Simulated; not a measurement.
# MoWSe4: a closer look at a trial structure, part 2 of 3

The task, for MoWSe4: see whether it has a gap, which orbitals make up the states near it and how charge is shared, tighten the relaxation and compute its phonons.

DFT PBE, scalar-relativistic, plane waves, PAW.

### 4 Tight relaxation for the response runs, on the response runs' mesh and smearing

input.yaml

```yaml
crystal:
  lattice:
    - [3.3204719974, 0.0, 0.0]
    - [-1.6602359987, 2.8756131023, 0.0]
    - [0.0, 0.0, 15.7215321]
  atoms:
    - { symbol: Mo, position: [0.0, 0.0, 0.5] }
    - { symbol: W, position: [0.0, 0.0, 0.0] }
    - { symbol: Se, position: [0.3333333333, 0.6666666667, 0.106737] }
    - { symbol: Se, position: [0.6666666667, 0.3333333333, 0.393863] }
    - { symbol: Se, position: [0.6666666667, 0.3333333333, 0.606137] }
    - { symbol: Se, position: [0.3333333333, 0.6666666667, 0.893263] }
basis:
  ecutwfc: 420
kpoints:
  mp_grid: { grid: [12, 12, 2] }
hamiltonian:
  xc: pbe
scf:
  occupations: { method: fixed }
output:
  forces: true
  stress: true
  eigenvalues: true
relax:
  adjacent_minimum: "off"
  f_tol: 0.001
  max_steps: 60
  cell: { stress_tol: 0.01 }
```

On the command line:

```
dft run input.yaml --threads 4 --pin off --max-ram 8192MiB --backend cpu --events-out ev --progress --plain --runs-dir out
```

Standard output:

```text
Warning: RAYON_NUM_THREADS=4 ignored (pool sized by the plan → 4); use --threads N
Engine: dft, x86_64-unknown-linux-gnu
Pseudopotentials: kind: paw
Pseudopotential: Mo, paw, valence charge 14, recommended cutoff 420 eV (normal), Mo.paw
Pseudopotential: W, paw, valence charge 14, recommended cutoff 420 eV (normal), W.paw
Pseudopotential: Se, paw, valence charge 16, recommended cutoff 420 eV (normal), Se.paw
Functional definition: PBE
  parameter kappa = 0.804
  parameter beta = 0.06672455060314922
  exchange = pbe_x(kappa = kappa, mu = beta*pi^2/3)
  correlation = pbe_c(beta = beta)
Crystal: 6 atoms, lattice volume = 150.115 Å³
Basis set: ecut = 420 eV, 2969 PW (Γ), exchange–correlation on 48×48×216 points (8 copies of the dense FFT grid, shifted against one another)
Bands: 56, of which v1, the nominal top of the filled ones, is band 46 counted from 1 (45 counted from 0)
Symmetry: 12 space group operations
Space group: P-6m2 (ITA 187), of the structure as read, at distance tolerance 5.3e-5 Å
k-points: 38 of 288 (time reversal used)
Non-local potential: Mo, projectors of the file, l = 0: 3, l = 1: 2, l = 2: 2, l = 3: 1
Non-local potential: W, projectors of the file, l = 0: 3, l = 1: 2, l = 2: 2, l = 3: 1
Non-local potential: Se, projectors of the file, l = 0: 2, l = 1: 2, l = 2: 3, l = 3: 1
PAW form: soft (Blöchl's): semilocal exchange-correlation on the pseudo side does not see the compensation charge
PAW one-centre angular grid: Mo, 590 points (default); XC on 64 Gauss nodes
PAW one-centre angular grid: W, 590 points (default); XC on 64 Gauss nodes
PAW one-centre angular grid: Se, 590 points (default); XC on 64 Gauss nodes
Initial density: superposition of atomic densities (neutral atoms: chi_scale 0, normalization atom), corrected by the library's trained network
Initial wavefunctions: pseudopotential atomic-orbital guess
Functional: x = pbe(κ = 0.804, μ = 0.2195149727645171), c = pbe(β = 0.06672455060314922)
SCF iter   1: F=—  HF=-37220.886028 eV  |F-HF|=—  |Δ(HF+E_count)|=         —  Δρ=4.38e-3  dr2=1.77e-2  ethr=1.77e-3  ⟨swp⟩=5.0  Hψ=6699  notcnv=0  defer=266
preconditioner: auto → Resta (q_TF=auto, 2.515 Å⁻¹)  ε∞=5.5  [insulator: Δε(μ)=1.453 eV  Ē_g=8.563 eV  n_scr=54 (ndim 8)  ℏωp=18.2 eV  f_vac=0.229  ε∞_Penn≈5.5]
SCF iter   2: F=—  HF=-37220.891998 eV  |F-HF|=—  |Δ(HF+E_count)|=   5.97e-3  Δρ=2.51e-3  dr2=4.70e-3  ethr=1.92e-5  ⟨swp⟩=2.1  Hψ=3224  notcnv=0  defer=303
SCF iter   3: F=—  HF=-37220.895529 eV  |F-HF|=—  |Δ(HF+E_count)|=   3.53e-3  Δρ=8.48e-4  dr2=2.88e-3  ethr=5.11e-6  ⟨swp⟩=2.0  Hψ=3037  notcnv=0  defer=304
SCF iter   4: F=—  HF=-37220.895424 eV  |F-HF|=—  |Δ(HF+E_count)|=   1.05e-4  Δρ=2.14e-4  dr2=2.80e-4  ethr=3.13e-6  ⟨swp⟩=2.0  Hψ=2640  notcnv=0  defer=304
SCF iter   5: F=—  HF=-37220.895384 eV  |F-HF|=—  |Δ(HF+E_count)|=   3.99e-5  Δρ=2.31e-4  dr2=2.68e-4  ethr=3.04e-7  ⟨swp⟩=2.1  Hψ=3238  notcnv=0  defer=128
SCF iter   6: F=—  HF=-37220.895332 eV  |F-HF|=—  |Δ(HF+E_count)|=   5.18e-5  Δρ=8.08e-5  dr2=4.06e-5  ethr=2.92e-7  ⟨swp⟩=2.0  Hψ=2429  notcnv=0  defer=82
SCF iter   7: F=—  HF=-37220.895370 eV  |F-HF|=—  |Δ(HF+E_count)|=   3.78e-5  Δρ=3.98e-5  dr2=6.82e-6  ethr=4.41e-8  ⟨swp⟩=2.0  Hψ=3354  notcnv=0  defer=74
SCF iter   8: F=—  HF=-37220.895373 eV  |F-HF|=—  |Δ(HF+E_count)|=   2.48e-6  Δρ=1.49e-5  dr2=9.60e-7  ethr=7.41e-9  ⟨swp⟩=2.0  Hψ=2627  notcnv=0  defer=74
SCF iter   9: F=—  HF=-37220.895373 eV  |F-HF|=—  |Δ(HF+E_count)|=   4.02e-7  Δρ=5.81e-6  dr2=1.48e-7  ethr=1.04e-9  ⟨swp⟩=2.2  Hψ=2742  notcnv=0  defer=76
SCF iter  10: F=-37220.895373 eV  HF=-37220.895373 eV  |F-HF|=2.08e-8  |Δ(HF+E_count)|=   3.85e-8  Δρ=1.80e-6  dr2=1.14e-8  ethr=1.09e-10  ⟨swp⟩=13.0  Hψ=9735  notcnv=0
SCF 1 converged in 10 iterations: F = -37220.895373 eV  dr2 = 1.14e-8
relax step   1: F+E_penalty+E_count = -37220.89537312 eV  Δ(F+E_penalty+E_count) = +0.000e0 eV  max|allowed force component| = 3.285e-3 eV/Å  Δτ_max = 0.0000 Å  P = +0.015 GPa  Ω = 150.115 Å³  (10 SCF iters, dr2 threshold 1.00e-7 eV, accepted)
Crystal: 6 atoms, lattice volume = 150.137 Å³
Initial density: handed on by an earlier stage of this run
Initial wavefunctions: those handed on with the density
iter 1 solved again at ethr=1.43e-9 eV; its pass at ethr=3.10e-3 eV (dr2=1.32e-6 eV) is discarded
SCF iter   1: F=—  HF=-37220.895324 eV  |F-HF|=—  |Δ(HF+E_count)|=         —  Δρ=2.16e-5  dr2=1.32e-6  ethr=1.43e-9  ⟨swp⟩=2.4  Hψ=7385  notcnv=0  defer=34
preconditioner: auto → Resta (q_TF=auto, 2.514 Å⁻¹)  ε∞=5.5  [insulator: Δε(μ)=1.223 eV  Ē_g=8.557 eV  n_scr=54 (ndim 8)  ℏωp=18.2 eV  f_vac=0.232  ε∞_Penn≈5.5]
SCF iter   2: F=—  HF=-37220.895370 eV  |F-HF|=—  |Δ(HF+E_count)|=   4.62e-5  Δρ=1.00e-5  dr2=1.99e-7  ethr=1.43e-9  ⟨swp⟩=2.0  Hψ=2549  notcnv=0  defer=34
SCF iter   3: F=—  HF=-37220.895370 eV  |F-HF|=—  |Δ(HF+E_count)|=   1.90e-8  Δρ=5.46e-6  dr2=7.24e-8  ethr=2.17e-10  ⟨swp⟩=2.0  Hψ=2504  notcnv=0  defer=34
SCF iter   4: F=—  HF=-37220.895370 eV  |F-HF|=—  |Δ(HF+E_count)|=   2.60e-9  Δρ=2.33e-6  dr2=1.96e-8  ethr=7.87e-11  ⟨swp⟩=2.0  Hψ=2635  notcnv=0  defer=34
SCF iter   5: F=—  HF=-37220.895370 eV  |F-HF|=—  |Δ(HF+E_count)|=   1.30e-9  Δρ=9.25e-7  dr2=4.16e-9  ethr=2.13e-11  ⟨swp⟩=2.0  Hψ=2507  notcnv=0  defer=34
SCF iter   6: F=-37220.895370 eV  HF=-37220.895370 eV  |F-HF|=8.08e-10  |Δ(HF+E_count)|=  3.64e-11  Δρ=3.92e-7  dr2=1.32e-9  ethr=1.46e-12  ⟨swp⟩=7.1  Hψ=8702  notcnv=0
SCF 2 converged in 6 iterations: F = -37220.895370 eV  dr2 = 1.32e-9
relax step   2: F+E_penalty+E_count = -37220.89537013 eV  Δ(F+E_penalty+E_count) = +2.995e-6 eV  max|allowed force component| = 4.492e-3 eV/Å  Δτ_max = 0.0003 Å  P = -0.013 GPa  Ω = 150.137 Å³  energy of the carried Pulay correction = -2.721e-6 eV  (6 SCF iters, dr2 threshold 1.34e-9 eV, rejected (line search))
Crystal: 6 atoms, lattice volume = 150.130 Å³
iter 1 solved again at ethr=3.23e-10 eV; its pass at ethr=3.10e-3 eV (dr2=2.97e-7 eV) is discarded
SCF iter   1: F=—  HF=-37220.895326 eV  |F-HF|=—  |Δ(HF+E_count)|=         —  Δρ=1.29e-5  dr2=2.96e-7  ethr=3.23e-10  ⟨swp⟩=3.0  Hψ=7480  notcnv=0  defer=12
preconditioner: auto → Resta (q_TF=auto, 2.514 Å⁻¹)  ε∞=5.5  [insulator: Δε(μ)=1.222 eV  Ē_g=8.557 eV  n_scr=54 (ndim 8)  ℏωp=18.2 eV  f_vac=0.232  ε∞_Penn≈5.5]
SCF iter   2: F=—  HF=-37220.895372 eV  |F-HF|=—  |Δ(HF+E_count)|=   4.63e-5  Δρ=5.90e-6  dr2=6.16e-8  ethr=3.22e-10  ⟨swp⟩=2.0  Hψ=2583  notcnv=0  defer=12
SCF iter   3: F=—  HF=-37220.895372 eV  |F-HF|=—  |Δ(HF+E_count)|=   8.93e-9  Δρ=3.19e-6  dr2=1.77e-8  ethr=6.70e-11  ⟨swp⟩=2.0  Hψ=2513  notcnv=0  defer=12
SCF iter   4: F=—  HF=-37220.895372 eV  |F-HF|=—  |Δ(HF+E_count)|=   2.12e-9  Δρ=1.31e-6  dr2=5.98e-9  ethr=1.93e-11  ⟨swp⟩=2.0  Hψ=2725  notcnv=0  defer=12
SCF iter   5: F=—  HF=-37220.895372 eV  |F-HF|=—  |Δ(HF+E_count)|=  7.28e-10  Δρ=5.09e-7  dr2=8.34e-10  ethr=6.50e-12  ⟨swp⟩=2.0  Hψ=2533  notcnv=0  defer=12
SCF iter   6: F=—  HF=-37220.895372 eV  |F-HF|=—  |Δ(HF+E_count)|=  5.09e-11  Δρ=1.56e-7  dr2=9.73e-11  ethr=1.00e-12  ⟨swp⟩=2.2  Hψ=2712  notcnv=0  defer=12
SCF iter   7: F=—  HF=-37220.895372 eV  |F-HF|=—  |Δ(HF+E_count)|=  7.28e-12  Δρ=7.34e-8  dr2=3.14e-11  ethr=1.00e-12  ⟨swp⟩=1.0  Hψ=2057  notcnv=0  defer=12
SCF iter   8: F=—  HF=-37220.895372 eV  |F-HF|=—  |Δ(HF+E_count)|=  2.91e-11  Δρ=2.23e-8  dr2=2.73e-12  ethr=1.00e-12  ⟨swp⟩=1.0  Hψ=2057  notcnv=0  defer=12
SCF iter   9: F=-37220.895372 eV  HF=-37220.895372 eV  |F-HF|=0.00e0  |Δ(HF+E_count)|=    0.00e0  Δρ=9.45e-9  dr2=4.22e-13  ethr=1.00e-12  ⟨swp⟩=7.7  Hψ=9909  notcnv=0
SCF 3 converged in 9 iterations: F = -37220.895372 eV  dr2 = 4.22e-13
relax step   3: F+E_penalty+E_count = -37220.89537246 eV  Δ(F+E_penalty+E_count) = +6.673e-7 eV  max|allowed force component| = 1.485e-4 eV/Å  Δτ_max = 0.0001 Å  P = +0.002 GPa  Ω = 150.130 Å³  energy of the carried Pulay correction = -1.891e-6 eV  (9 SCF iters, accepted)
Initial wavefunctions: pseudopotential atomic-orbital guess (no wavefunctions were taken with the density)
iter 1 solved again at ethr=4.12e-8 eV; its pass at ethr=3.10e-3 eV (dr2=3.79e-5 eV) is discarded
SCF iter   1: F=—  HF=-37220.895331 eV  |F-HF|=—  |Δ(HF+E_count)|=         —  Δρ=4.63e-7  dr2=5.26e-10  ethr=4.12e-8  ⟨swp⟩=4.5  Hψ=13070  notcnv=0  defer=304
eigensolver tolerance schedule: the retry pair's looser diagonalisation over-reported the residual by 71969.24 of it (diagonalisation noise at 21.67 of the residual, at the tolerance the schedule requests for it); recorded, not acted on — ethr = c·dr2/N_el stays at c = 1.0e-1
preconditioner: auto → Resta (q_TF=auto, 2.514 Å⁻¹)  ε∞=5.5  [insulator: Δε(μ)=1.222 eV  Ē_g=8.564 eV  n_scr=54 (ndim 8)  ℏωp=18.2 eV  f_vac=0.232  ε∞_Penn≈5.5]
SCF iter   2: F=—  HF=-37220.895375 eV  |F-HF|=—  |Δ(HF+E_count)|=   4.41e-5  Δρ=2.36e-7  dr2=1.43e-10  ethr=1.00e-12  ⟨swp⟩=4.3  Hψ=6071  notcnv=0  defer=274
SCF iter   3: F=—  HF=-37220.895375 eV  |F-HF|=—  |Δ(HF+E_count)|=  7.28e-12  Δρ=1.61e-7  dr2=5.03e-11  ethr=1.00e-12  ⟨swp⟩=1.0  Hψ=2059  notcnv=0  defer=274
SCF iter   4: F=—  HF=-37220.895375 eV  |F-HF|=—  |Δ(HF+E_count)|=  1.46e-11  Δρ=8.69e-8  dr2=1.88e-11  ethr=1.00e-12  ⟨swp⟩=1.0  Hψ=2059  notcnv=0  defer=274
SCF iter   5: F=—  HF=-37220.895375 eV  |F-HF|=—  |Δ(HF+E_count)|=  2.18e-11  Δρ=2.83e-8  dr2=2.53e-12  ethr=1.00e-12  ⟨swp⟩=1.0  Hψ=2059  notcnv=0  defer=274
SCF iter   6: F=-37220.895375 eV  HF=-37220.895375 eV  |F-HF|=0.00e0  |Δ(HF+E_count)|=    0.00e0  Δρ=2.71e-8  dr2=1.65e-12  ethr=1.00e-12  ⟨swp⟩=13.4  Hψ=10501  notcnv=0
SCF 4 converged in 6 iterations: F = -37220.895375 eV  dr2 = 1.65e-12
relax step   4: F+E_penalty+E_count = -37220.89537465 eV  Δ(F+E_penalty+E_count) = -2.190e-6 eV  max|allowed force component| = 1.485e-4 eV/Å  Δτ_max = 0.0000 Å  P = +0.002 GPa  Ω = 150.130 Å³  stress off target by 4.77e-3 GPa  SCF on the basis re-selected at this cell (its energy is not comparable with the rows above)  (6 SCF iters)
basis re-selected at this cell: Δ(F+E_penalty+E_count) = -2.190e-6 eV, ΔP = -0.000 GPa vs the last step (what re-selecting the basis moved, of the pressure what is left beyond the Pulay correction that the steps carried, after the strain that the cell walked since its last selection, with what the two solves' SCF thresholds leave and, on support functions, any second-order correction that the steps lacked; it is no measure of the basis error at this ecutwfc). This SCF's stress stands 4.77e-3 GPa from its target on what of the cell is left free (relax.cell.stress_tol is 1.00e-2 GPa) and its largest allowed force component is 1.48e-4 eV/Å (relax.f_tol is 1.00e-3 eV/Å): within both
SCF converged after 6 iterations
Free energy (F): -37220.895375 eV
Harris-Foulkes:  -37220.895375 eV  (|F-HF|=0.00e0)
Internal energy: -37220.895375 eV  (E = F + TS)
E sigma→0 (E₀):  -37220.895375 eV
Fermi energy:    9.099257 eV
--- Per-component energies (eV) ---
  E_band       = -1961.862898
  E_kinetic    = 1365.639788
  E_local      = -16413.628267  (includes V_loc(G=0)·N_el)
  E_nonlocal   = -2237.811986
  E_hartree    = 7789.943145
  E_xc         = -867.804919
  E_vxc        = -861.278777  (∫ρ·V_xc dr)
  E_paw        = -19409.776238  (= ΣΔE_a)
  E_vpaw       = 605.332534  (= ΣTr[D̂ρ^β])
  E_aug_tail   = -0.002376  (compensation charges beyond the density's cutoff)
  E_ewald      = -7447.454523
  E_smearing   = -0.000000  (= −TS)
  E_closure    = 0.000000  (closes the sum)
  Σ components = -37220.895375   (vs F -37220.895375, Δ=0.00e0)
--- Forces (eV/Å), atoms counted from 1 ---
  atom   1  Mo     0.00000000     0.00000000     0.00000000
  atom   2  W      0.00000000    -0.00000000     0.00000000
  atom   3  Se     0.00000000     0.00000000     0.00014848
  atom   4  Se     0.00000000    -0.00000000    -0.00012640
  atom   5  Se     0.00000000    -0.00000000     0.00012640
  atom   6  Se     0.00000000     0.00000000    -0.00014848
  max |Σ_I F_I| component: 6.36e-17 eV/Å
--- Stress (GPa, compression-positive) ---
       -0.000006      -0.000000       0.000000
        0.000000      -0.000006       0.000000
        0.000000       0.000000       0.004771
  P = ⅓ Tr σ = 0.0016 GPa (0.016 kbar)
--- Band table (eV; the first three rows and the last of 38) ---
  k-point 0: bands = ["-64.9031", "-51.9651", "-38.4950", "-38.4950", "-38.4947", "-38.4947", "-38.4542", "-38.4542", "-38.4533", "-38.4533", "-38.4384", "-38.4363", "-38.4253", "-38.4253", "-38.4248", "-38.4248", "-38.3928", "-38.3928", "-38.3917", "-38.3917", "-38.3796", "-38.3775", "-29.1655", "-29.0586", "-29.0586", "-26.1040", "-25.9413", "-25.9413", "-5.5902", "-5.2827", "-4.3636", "-4.2851", "2.9642", "3.5218", "6.7088", "6.7472", "6.7472", "6.7621", "6.7621", "7.3216", "7.7208", "7.7208", "7.8658", "7.8658", "8.5127", "8.9038", "11.6996", "11.6996", "11.9339", "11.9339", "11.9961", "11.9961", "12.1595", "12.1595", "13.4911", "14.4989"]
  k-point 1: bands = ["-64.9032", "-51.9651", "-38.4950", "-38.4950", "-38.4947", "-38.4947", "-38.4542", "-38.4542", "-38.4533", "-38.4533", "-38.4384", "-38.4363", "-38.4253", "-38.4253", "-38.4248", "-38.4248", "-38.3928", "-38.3928", "-38.3917", "-38.3917", "-38.3796", "-38.3775", "-29.1655", "-29.0586", "-29.0586", "-26.1040", "-25.9413", "-25.9413", "-5.5901", "-5.2830", "-4.3609", "-4.2876", "2.9736", "3.5062", "6.7472", "6.7472", "6.7621", "6.7621", "6.9338", "7.0360", "7.7208", "7.7208", "7.8658", "7.8658", "8.6641", "8.8200", "11.6996", "11.6996", "11.9336", "11.9336", "11.9964", "11.9964", "12.1595", "12.1595", "13.6775", "14.1526"]
  k-point 2: bands = ["-64.9026", "-51.9637", "-38.4950", "-38.4948", "-38.4947", "-38.4945", "-38.4543", "-38.4542", "-38.4534", "-38.4533", "-38.4383", "-38.4362", "-38.4252", "-38.4250", "-38.4248", "-38.4245", "-38.3929", "-38.3928", "-38.3919", "-38.3917", "-38.3795", "-38.3774", "-29.1626", "-29.0729", "-29.0619", "-26.1004", "-25.9576", "-25.9450", "-5.4898", "-5.1907", "-4.3129", "-4.2348", "3.0943", "3.6365", "6.4527", "6.5047", "6.5205", "6.8401", "6.8597", "6.9316", "7.5678", "7.6939", "7.8240", "7.9963", "8.5024", "8.8424", "11.4360", "11.5100", "11.7708", "11.7713", "11.7926", "11.8419", "12.0292", "12.1733", "13.9956", "15.0003"]
  k-point 37: bands = ["-64.8931", "-51.9416", "-38.4932", "-38.4925", "-38.4924", "-38.4922", "-38.4556", "-38.4549", "-38.4543", "-38.4538", "-38.4364", "-38.4341", "-38.4236", "-38.4226", "-38.4225", "-38.4224", "-38.3945", "-38.3937", "-38.3928", "-38.3927", "-38.3776", "-38.3753", "-29.2163", "-29.1924", "-29.1166", "-26.1227", "-26.0920", "-26.0445", "-3.4037", "-3.3187", "-3.2761", "-3.2105", "3.8080", "3.9065", "3.9067", "4.4056", "4.7980", "4.9495", "5.3740", "5.4896", "5.8466", "5.9661", "6.7664", "6.7679", "8.8753", "9.0993", "10.3217", "10.6485", "11.4500", "11.8144", "12.0210", "12.5525", "13.1839", "13.9188", "14.8148", "15.4406"]
--- Relaxed structure (3 steps of the walk, 2 accepted, 1 SCFs on fresh bases) ---
  F+E_penalty+E_count = -37220.89537465 eV   max|allowed force component| = 1.485e-4 eV/Å   (the final SCF, on the basis selected at the relaxed cell)
  cell:  # Å, volume = 150.1303 Å³
    - [3.3205516151574233, -1.2834944165873206e-33, 0.0]
    - [-1.6602758075787116, 2.8756820533037772, 0.0]
    - [0.0, 0.0, 15.722344416993554]
  atoms:
    - { symbol: Mo, position: [-3.6184400507556433e-34, -5.432383013778031e-34, 0.5] }
    - { symbol: W, position: [3.2862385468398438e-34, 5.2835506024416474e-34, -1.436726720808252e-22] }
    - { symbol: Se, position: [0.33333333333333337, 0.6666666666666667, 0.10674135193709298] }
    - { symbol: Se, position: [0.6666666666666666, 0.33333333333333337, 0.3938614601310367] }
    - { symbol: Se, position: [0.6666666666666666, 0.33333333333333337, 0.6061385398689634] }
    - { symbol: Se, position: [0.33333333333333337, 0.6666666666666667, 0.8932586480629069] }
```

Wall time 19 s (4 threads of Intel Xeon Gold 6455B (Sapphire Rapids), shared host); peak memory 0.7 GiB.

Relaxation path:

| step | energy from step 1 (eV/cell) | largest force component (eV/Å) | pressure (GPa) | volume (Å³) |
| --- | --- | --- | --- | --- |
| 1 | 0.0000 | 0.0033 | 0.02 | 150.12 |
| 2 | 0.0000 | 0.0045 | -0.01 | 150.14 |
| 3 | 0.0000 | 0.0001 | 0.00 | 150.13 |
| 4 | 0.0000 | 0.0001 | 0.00 | 150.13 |

Step 1 is the start. Step 4 repeats the geometry before it on a plane-wave basis chosen anew for that cell, so its energy need not be comparable with the rows above. Step 2 was tried and not accepted.

|  | before | after | change |
| --- | --- | --- | --- |
| a (Å) | 3.320 | 3.321 | 0.0 % |
| b (Å) | 3.320 | 3.321 | 0.0 % |
| c (Å) | 15.722 | 15.722 | 0.0 % |
| volume (Å³/atom) | 25.02 | 25.02 | 0.0 % |
| shortest distance (Å) | 2.542 | 2.542 | 0.0 % |
| space group (0.01 Å) | P-6m2 | P-6m2 | same |

The run keeps the 12 symmetry operations of the start, so it could not have lowered the symmetry.

[end of part 2 of 3]
